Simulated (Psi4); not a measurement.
**CH4AlNO (SMILES C1[NH][AlH][O]1) at wB97M-V/def2-SVPD**

Aim: the vertical singlet–triplet gap of CH4AlNO at wB97M-V/def2-SVPD, from 2 runs. 

The results are computed with Psi4 1.11.

1 further run of the same task is left out (set aside as unsound or not needed).

## (1) The system as given

CH4AlNO: 8 atoms, total charge 0, spin state singlet. As SMILES, `C1[NH][AlH][O]1`. Geometry: relaxed at PBE0-D4/def2-TZVP.

Bond lengths: C1–N2 1.466 Å, N2–Al3 1.758 Å, C1–O4 1.423 Å, Al3–O4 1.732 Å, C1–H5 1.099 Å, C1–H6 1.099 Å, N2–H7 1.002 Å, Al3–H8 1.569 Å. Some angles: C1–N2–Al3 87.4°, N2–C1–O4 102.5°, N2–Al3–O4 80.4°, C1–O4–Al3 89.8°, C1–N2–H7 120.2°, Al3–N2–H7 152.4°, N2–C1–H5 112.7°, N2–C1–H6 112.7°, O4–C1–H5 109.9°, O4–C1–H6 109.9°.

## (2) A single-point energy at wB97M-V/def2-SVPD

The input, ch4alno.py:

```python
import psi4

psi4.set_memory(1600000000)
psi4.set_num_threads(1)
psi4.core.set_output_file('output.dat', False)

mol = psi4.geometry("""
0 1
C     -0.254000     0.762000    -0.440000
N      0.576900     0.253100     0.654700
Al     0.036100    -1.359500     0.209100
O     -0.820500    -0.429100    -0.975000
H      0.332400     1.276900    -1.213500
H     -1.052500     1.431000    -0.090700
H      1.107700     0.887000     1.221500
H      0.166000    -2.878600     0.578000
symmetry c1
no_reorient
no_com
""")

psi4.set_options({
    'basis': 'def2-SVPD',
    'puream': True,
    'e_convergence': 1e-09,
    'd_convergence': 1e-08,
    'scf_type': 'pk',
    'dft_radial_points': 99,
    'dft_spherical_points': 590,
})

e_tot, wfn = psi4.energy("wb97m-v", return_wfn=True)
print(f'wb97m-v energy: {e_tot:.10f} Eh')
```

Run with:

```
$ python ch4alno.py
```

output.dat:

```text
[...]
  Running in c1 symmetry.
[...]
  Nuclear repulsion =  159.558136820131551
[...]
  Multiplicity = 1
[...]
  Nalpha       = 19
  Nbeta        = 19
[...]
    Number of basis functions: 119
[...]
   @RKS iter   1:  -412.41383047619479   -3.52648e-01   6.50558e-03 ADIIS/DIIS
[...]
   @RKS iter  12:  -412.68300315432907   -1.04592e-11   3.01919e-09 DIIS
[...]
    Orbital Energies [Eh]
    ---------------------
    Doubly Occupied:
       1A    -56.309497     2A    -19.320107     3A    -14.489962
       4A    -10.428018     5A     -4.297890     6A     -2.817252
       7A     -2.813290     8A     -2.812231     9A     -1.117293
      10A     -0.946286    11A     -0.731714    12A     -0.627744
      13A     -0.570621    14A     -0.528185    15A     -0.496320
      16A     -0.436922    17A     -0.410797    18A     -0.381562
      19A     -0.340285
[...]
  @RKS Final Energy:  -412.68300315432907
   => Energetics <=
    Nuclear Repulsion Energy =            159.5581368201315513
    One-Electron Energy =                -885.9017862624499458
    Two-Electron Energy =                 343.6443407913519650
    DFT Exchange-Correlation Energy =     -30.1367099598313821
    Empirical Dispersion Energy =           0.0000000000000000
    VV10 Nonlocal Energy =                  0.1530154564686858
    Total Energy =                       -412.6830031543290715
[...]
 Multipole Moments:
 ------------------------------------------------------------------------------------
     Multipole            Electronic (a.u.)      Nuclear  (a.u.)        Total (a.u.)
 ------------------------------------------------------------------------------------
 L = 1.  Multiply by 2.5417464519 to convert [e a0] to [Debye]
 Dipole X            :          6.2219859           -5.7198230            0.5021629
 Dipole Y            :         26.5194456          -26.5436601           -0.0242144
 Dipole Z            :          5.6175140           -4.9954910            0.6220230
 Magnitude           :                                                    0.7997915
[...]
```

Standard output:

```text
wb97m-v energy: -412.6830031543 Eh
```

Wall time 2 min (1 thread of Intel Xeon 6975P-C (Granite Rapids), shared host); peak memory 0.93 GiB.

## (3) The triplet, same level

The input, input.in:

```
memory 1600 mb

molecule {
  0 3
  C
  N 1 1.465518
  Al 2 1.758267 1 87.40875
  O 1 1.423329 2 102.46467 3 0.00446
  H 1 1.098767 4 109.87461 3 120.01202
  H 1 1.098715 5 109.04617 4 -120.46626
  H 2 1.002417 1 120.19817 6 -62.01435
  H 3 1.568638 4 136.19916 1 179.99723
  units angstrom
  symmetry c1
}

set basis def2-SVPD
set reference uks
set puream true
set e_convergence 1e-09
set d_convergence 1e-08
set scf_type pk
set dft_radial_points 99
set dft_spherical_points 590
set maxiter 100

energy("wb97m-v")
```

Run with:

```
$ psi4 -i input.in -o input.out -n 1
```

input.out:

```text
[...]
  Running in c1 symmetry.
[...]
  Nuclear repulsion =  159.558129369614193
[...]
  Multiplicity = 3
[...]
  Nalpha       = 20
  Nbeta        = 18
[...]
    Number of basis functions: 119
[...]
   @UKS iter   1:  -412.27243128828940   -2.11249e-01   5.59189e-03 ADIIS/DIIS
[...]
   @UKS iter  19:  -412.48671954723608   -1.84173e-11   8.59824e-09 DIIS
[...]
   @S^2 Observed:                2.006476094E+00
[...]
    Orbital Energies [Eh]
    ---------------------
    Alpha Occupied:
       1A    -56.281052     2A    -19.334398     3A    -14.649792
       4A    -10.497240     5A     -4.272292     6A     -2.790413
       7A     -2.789868     8A     -2.787148     9A     -1.171153
      10A     -1.059783    11A     -0.812367    12A     -0.732683
      13A     -0.655533    14A     -0.596154    15A     -0.546527
      16A     -0.499787    17A     -0.460173    18A     -0.408839
      19A     -0.406424    20A     -0.134914
    Alpha Virtual:
      21A      0.016917    22A      0.059134    23A      0.063827
      24A      0.083155    25A      0.093485    26A      0.108647
[...]
  @UKS Final Energy:  -412.48671954723608
   => Energetics <=
    Nuclear Repulsion Energy =            159.5581293696141927
    One-Electron Energy =                -884.3505451511455249
    Two-Electron Energy =                 342.2288834463797116
    DFT Exchange-Correlation Energy =     -30.0757268333742260
    Empirical Dispersion Energy =           0.0000000000000000
    VV10 Nonlocal Energy =                  0.1525396212897629
    Total Energy =                       -412.4867195472360777
[...]
 Multipole Moments:
 ------------------------------------------------------------------------------------
     Multipole            Electronic (a.u.)      Nuclear  (a.u.)        Total (a.u.)
 ------------------------------------------------------------------------------------
 L = 1.  Multiply by 2.5417464519 to convert [e a0] to [Debye]
 Dipole X            :         -0.0015430            0.0005095           -0.0010335
 Dipole Y            :         -0.5990005            3.2028223            2.6038218
 Dipole Z            :          0.3017456           -0.3009372            0.0008085
 Magnitude           :                                                    2.6038221
[...]
```

It took 3.5 min on 1 thread of Intel Xeon 6975P-C (Granite Rapids), shared host; peak memory 0.93 GiB.

## (4) Summary of results

Level: wB97M-V/def2-SVPD.

| quantity | value |
| --- | --- |
| singlet: total energy | -412.68300 Eh |
| singlet: dipole moment | 2.03 D |
| singlet: HOMO energy | -9.26 eV |
| singlet: LUMO energy | 0.87 eV |
| singlet: HOMO–LUMO gap | 10.13 eV |
| triplet: total energy | -412.48672 Eh |
| triplet: dipole moment | 6.62 D |
| triplet: HOMO energy (highest over α and β) | -3.67 eV |
| triplet: ⟨S²⟩ | 2.006 |
| vertical energy of the triplet above the singlet | 5.341 eV |

At this shape the triplet lies 5.34 eV (515 kJ/mol) above the singlet.
